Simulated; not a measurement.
# C₄H₆Li, charge +1: a pair, distance and slip, part 2 of 2

Aim: map the energy of C₄H₆Li, charge +1 over two coordinates, and find its wells, ridges and stiffness.

RKS PBE0-D4/def2-SVPD. The steps go on from the part before.

### 6 The run at (2.160 Å, 0.00 Å)

input.yaml reads:

```yaml
crystal:
  periodic: [false, false, false]
  atoms:
    - { symbol: Li, position_ang: [-1.161514, 1.024694, -0.848215] }
    - { symbol: C, position_ang: [0.93722, -0.373265, -1.554022] }
    - { symbol: C, position_ang: [0.712902, 0.095751, -0.310414] }
    - { symbol: C, position_ang: [-0.343223, -0.413693, 0.569897] }
    - { symbol: C, position_ang: [-0.784778, 0.242929, 1.661086] }
    - { symbol: H, position_ang: [0.381637, -1.227357, -1.954276] }
    - { symbol: H, position_ang: [1.720156, 0.049704, -2.185465] }
    - { symbol: H, position_ang: [1.326036, 0.921762, 0.072012] }
    - { symbol: H, position_ang: [-0.805402, -1.370491, 0.294901] }
    - { symbol: H, position_ang: [-0.3192, 1.174475, 1.998321] }
    - { symbol: H, position_ang: [-1.589245, -0.161377, 2.277518] }
total_charge: 1
basis:
  gaussian: { orbitals: def2-SVPD }
hamiltonian:
  xc: pbe0
  dispersion: d4
output:
  forces: true
```

Launch:

```sh
dft run input.yaml --threads 1 --pin off --max-ram 2560MiB --backend cpu --events-out ev --progress --plain --runs-dir out
```

Log, cut to the lines that bear on the results:

```text
Warning: RAYON_NUM_THREADS=1 ignored (pool sized by the plan → 1); use --threads N
[...]
Functional definition: PBE0
[...]
1209 factors; their error is unknown
[...]
mean field -4435.26221652 eV, -162.9928801285 hartree, gradient 3.3e-5 eV, S^2 0.000000; 0 other end points of the search recorded, 0 dependent functions left out
[...]
reference -4435.26226530 eV, -162.9928819210 hartree; 16, 16 occupied and 124, 124 virtual orbitals, 1209 factors
Total energy: -4435.39911399 eV, -162.9979110177 hartree
Atom 0 at    -1.161514     1.024694    -0.848215 Å, force    -0.220086     0.169686    -0.129752 eV/Å
Atom 1 at     0.937220    -0.373265    -1.554022 Å, force     0.021238    -0.004814     0.016386 eV/Å
Atom 2 at     0.712902     0.095751    -0.310414 Å, force     0.135528    -0.091831     0.038472 eV/Å
Atom 3 at    -0.343223    -0.413693     0.569897 Å, force     0.040918    -0.072866     0.091789 eV/Å
Atom 4 at    -0.784778     0.242929     1.661086 Å, force     0.023867    -0.016898    -0.003362 eV/Å
Atom 5 at     0.381637    -1.227357    -1.954276 Å, force    -0.003581    -0.001451    -0.005191 eV/Å
Atom 6 at     1.720156     0.049704    -2.185465 Å, force     0.000017     0.002059    -0.001641 eV/Å
Atom 7 at     1.326036     0.921762     0.072012 Å, force     0.008901     0.008031    -0.000057 eV/Å
Atom 8 at    -0.805402    -1.370491     0.294901 Å, force    -0.000420     0.000162    -0.003424 eV/Å
Atom 9 at    -0.319200     1.174475     1.998321 Å, force    -0.002594     0.005531     0.000486 eV/Å
Atom 10 at    -1.589245    -0.161377     2.277518 Å, force    -0.003787     0.002391    -0.003706 eV/Å
Dipole moment:    -0.783097     0.688351    -0.565547 e Å
```

Run time: 4.5 s. Hardware: 1 thread of AMD EPYC 7B13 (Zen 3), shared host; peak memory 0.29 GiB.

That is −30.9 kcal/mol from the zero.

### 7 The run at (3.464 Å, 2.20 Å)

Changes to input.yaml since step 6:

```diff
@@ -3,3 +3,3 @@
   atoms:
-    - { symbol: Li, position_ang: [-1.161514, 1.024694, -0.848215] }
+    - { symbol: Li, position_ang: [-2.95053, 1.472663, 0.923553] }
     - { symbol: C, position_ang: [0.93722, -0.373265, -1.554022] }
```

Launch:

```sh
dft run input.yaml --threads 1 --pin off --max-ram 2560MiB --backend cpu --events-out ev --progress --plain --runs-dir out
```

Log, cut to the lines that bear on the results:

```text
Warning: RAYON_NUM_THREADS=1 ignored (pool sized by the plan → 1); use --threads N
[...]
[... 1 set-up line as earlier in the session ...]
[...]
1209 factors; their error is unknown
[...]
mean field -4434.78812799 eV, -162.9754576962 hartree, gradient 4.7e-5 eV, S^2 0.000000; 0 other end points of the search recorded, 0 dependent functions left out
[...]
reference -4434.78818143 eV, -162.9754596600 hartree; 16, 16 occupied and 124, 124 virtual orbitals, 1209 factors
Total energy: -4434.97312658 eV, -162.9822562692 hartree
Atom 0 at    -2.950530     1.472663     0.923553 Å, force     0.304631    -0.154615    -0.068388 eV/Å
Atom 1 at     0.937220    -0.373265    -1.554022 Å, force     0.025841    -0.170333     0.486915 eV/Å
Atom 2 at     0.712902     0.095751    -0.310414 Å, force    -0.123091    -0.195464    -0.064255 eV/Å
Atom 3 at    -0.343223    -0.413693     0.569897 Å, force     0.245819     0.211913    -0.711364 eV/Å
Atom 4 at    -0.784778     0.242929     1.661086 Å, force    -0.453427     0.486494     0.092387 eV/Å
Atom 5 at     0.381637    -1.227357    -1.954276 Å, force    -0.032995     0.097505    -0.005083 eV/Å
Atom 6 at     1.720156     0.049704    -2.185465 Å, force    -0.042934     0.031310     0.004163 eV/Å
Atom 7 at     1.326036     0.921762     0.072012 Å, force    -0.134254    -0.009990    -0.039958 eV/Å
Atom 8 at    -0.805402    -1.370491     0.294901 Å, force    -0.001219     0.071752    -0.040845 eV/Å
Atom 9 at    -0.319200     1.174475     1.998321 Å, force     0.120718    -0.039158     0.034901 eV/Å
Atom 10 at    -1.589245    -0.161377     2.277518 Å, force     0.090911    -0.329415     0.311526 eV/Å
Dipole moment:    -2.188309     1.106885     0.431721 e Å
```

Wall time 4.5 s (1 thread of AMD EPYC 7B13 (Zen 3), shared host); peak memory 0.29 GiB.

That is −21.1 kcal/mol from the zero.

### 8 Grid point (4.486 Å, −0.88 Å)

Changes to input.yaml since step 7:

```diff
@@ -3,3 +3,3 @@
   atoms:
-    - { symbol: Li, position_ang: [-2.95053, 1.472663, 0.923553] }
+    - { symbol: Li, position_ang: [-2.917013, 2.070164, -2.265922] }
     - { symbol: C, position_ang: [0.93722, -0.373265, -1.554022] }
```

Launch:

```sh
dft run input.yaml --threads 1 --pin off --max-ram 2560MiB --backend cpu --events-out ev --progress --plain --runs-dir out
```

Log, cut to the lines that bear on the results:

```text
Warning: RAYON_NUM_THREADS=1 ignored (pool sized by the plan → 1); use --threads N
[...]
[... 1 set-up line as earlier in the session ...]
[...]
1209 factors; their error is unknown
[...]
mean field -4434.18854386 eV, -162.9534233859 hartree, gradient 3.7e-5 eV, S^2 0.000000; 0 other end points of the search recorded, 0 dependent functions left out
[...]
reference -4434.18860299 eV, -162.9534255589 hartree; 16, 16 occupied and 124, 124 virtual orbitals, 1209 factors
Total energy: -4434.35141798 eV, -162.9594088995 hartree
Atom 0 at    -2.917013     2.070164    -2.265922 Å, force     0.159920    -0.103597     0.112441 eV/Å
Atom 1 at     0.937220    -0.373265    -1.554022 Å, force     0.042903     0.066715     0.276870 eV/Å
Atom 2 at     0.712902     0.095751    -0.310414 Å, force    -0.263256    -0.165737    -0.240690 eV/Å
Atom 3 at    -0.343223    -0.413693     0.569897 Å, force    -0.012331     0.385223     0.096713 eV/Å
Atom 4 at    -0.784778     0.242929     1.661086 Å, force     0.167249    -0.235791    -0.169603 eV/Å
Atom 5 at     0.381637    -1.227357    -1.954276 Å, force    -0.012681     0.043750     0.029378 eV/Å
Atom 6 at     1.720156     0.049704    -2.185465 Å, force     0.019422    -0.024687     0.010139 eV/Å
Atom 7 at     1.326036     0.921762     0.072012 Å, force    -0.090756    -0.013012    -0.030422 eV/Å
Atom 8 at    -0.805402    -1.370491     0.294901 Å, force     0.005926     0.078317    -0.037244 eV/Å
Atom 9 at    -0.319200     1.174475     1.998321 Å, force    -0.035647    -0.021652    -0.063083 eV/Å
Atom 10 at    -1.589245    -0.161377     2.277518 Å, force     0.019251    -0.009529     0.015500 eV/Å
Dipole moment:    -2.594000     1.860236    -1.987482 e Å
```

Wall time 4.4 s (1 thread of AMD EPYC 7B13 (Zen 3), shared host); peak memory 0.29 GiB.

That is −6.8 kcal/mol from the zero.

### 9 The map

115 points were computed, and 6 have no value (skipped by design, atoms too close, or no result). Energies in kcal/mol, from the ion and the molecule far apart, frozen as in the relaxed pair, each in its own basis (no counterpoise correction):

```
sideways slip of Li1 (Å) ↓, separation of C3 and Li1 along their line in the relaxed pair (Å) →  1.886  1.990  2.160  2.368  2.607  2.872  3.158  3.464  3.789  4.130  4.486
                                                                                           2.20      –      –      –   13.4  −14.1  −23.2  −23.4  −21.1  −17.2  −13.1   −9.6
                                                                                           1.76      –      –      –    0.0  −19.1  −25.3  −24.6  −22.2  −17.9  −13.6  −10.0
                                                                                           1.32   60.0   33.0    3.3  −16.0  −25.1  −27.0  −24.8  −22.3  −17.6  −13.4  −10.0
                                                                                           0.88    8.0   −4.7  −18.0  −26.0  −28.6  −27.3  −24.9  −21.2  −16.7  −12.7   −9.5
                                                                                           0.44  −15.5  −22.0  −27.9  −30.2  −29.4  −26.4  −24.1  −19.5  −15.3  −11.8   −8.9
                                                                                           0.00  −24.3  −28.1  −30.9  −30.8  −28.3  −26.2  −22.1  −17.7  −13.9  −10.7   −8.2
                                                                                          −0.44  −26.1  −28.8  −30.4  −29.4  −26.7  −24.5  −20.1  −16.1  −12.6   −9.7   −7.4
                                                                                          −0.88  −26.1  −28.1  −28.9  −27.5  −25.7  −22.5  −18.4  −14.6  −11.4   −8.8   −6.8
                                                                                          −1.32  −26.0  −27.1  −27.2  −25.6  −24.1  −20.5  −16.6  −13.2  −10.3   −7.9   −6.1
                                                                                          −1.76  −25.8  −26.0  −25.2  −23.8  −21.7  −18.2  −14.8  −11.7   −9.1   −7.1   −5.5
                                                                                          −2.20  −24.1  −23.6  −22.6  −21.4  −18.6  −15.6  −12.7  −10.1   −7.9   −6.2   −4.8
```

On the same grid, largest force on an atom (eV/Å):

```
sideways slip of Li1 (Å) ↓, separation of C3 and Li1 along their line in the relaxed pair (Å) →  1.886  1.990  2.160  2.368  2.607  2.872  3.158  3.464  3.789  4.130  4.486
                                                                                           2.20      –      –      –    7.9    2.8    0.8    0.8    0.8    0.8    0.6    0.5
                                                                                           1.76      –      –      –    5.8    2.1    0.8    0.8    0.8    0.7    0.6    0.5
                                                                                           1.32   15.5   11.3    6.5    3.0    1.0    0.7    0.7    0.7    0.6    0.5    0.5
                                                                                           0.88    7.7    5.4    3.0    1.2    0.4    0.5    0.6    0.7    0.6    0.5    0.5
                                                                                           0.44    3.9    2.5    1.2    0.3    0.4    0.4    0.7    0.6    0.5    0.4    0.4
                                                                                           0.00    2.2    1.2    0.3    0.3    0.6    0.4    0.7    0.6    0.5    0.4    0.4
                                                                                          −0.44    1.5    0.8    0.2    0.4    0.4    0.7    0.7    0.5    0.4    0.4    0.4
                                                                                          −0.88    1.1    0.5    0.4    0.5    0.4    0.7    0.6    0.5    0.4    0.4    0.4
                                                                                          −1.32    0.7    0.6    0.6    0.7    0.6    0.7    0.6    0.5    0.4    0.4    0.4
                                                                                          −1.76    0.8    0.8    0.8    0.8    0.7    0.6    0.5    0.5    0.4    0.4    0.4
                                                                                          −2.20    0.8    0.8    0.8    0.8    0.8    0.6    0.5    0.5    0.5    0.5    0.4
```

### 10 What came out

The summary covers parts 1 to 2.

| quantity | value |
| --- | --- |
| lowest point | (2.160 Å, 0.00 Å), −30.9 kcal/mol |
| highest computed point (blank points may lie higher) | (1.886 Å, 1.32 Å), 91.0 kcal/mol above the lowest |
| largest force on an atom (eV/Å) | 0.2 at (2.160 Å, −0.44 Å) to 15.5 at (1.886 Å, 1.32 Å); 0.3 at the lowest point |
| time for the whole task | 9.8 min on 1 thread, shared host |

In words: The lowest computed point is at (2.160 Å, 0.00 Å), −30.9 kcal/mol from the ion and the molecule far apart, frozen as in the relaxed pair, each in its own basis (no counterpoise correction). No other kind of well shows on this grid. The highest computed point, (1.886 Å, 1.32 Å), lies 91.0 kcal/mol above the lowest. Round the minimum the valley is somewhat tilted: raising the first coordinate shifts the best value of sideways slip of Li1 upwards (coupling k₁₂/√(k₁₁k₂₂) about −0.5). No counterpoise correction was made, so wells between separate parts tend to come out somewhat too deep.
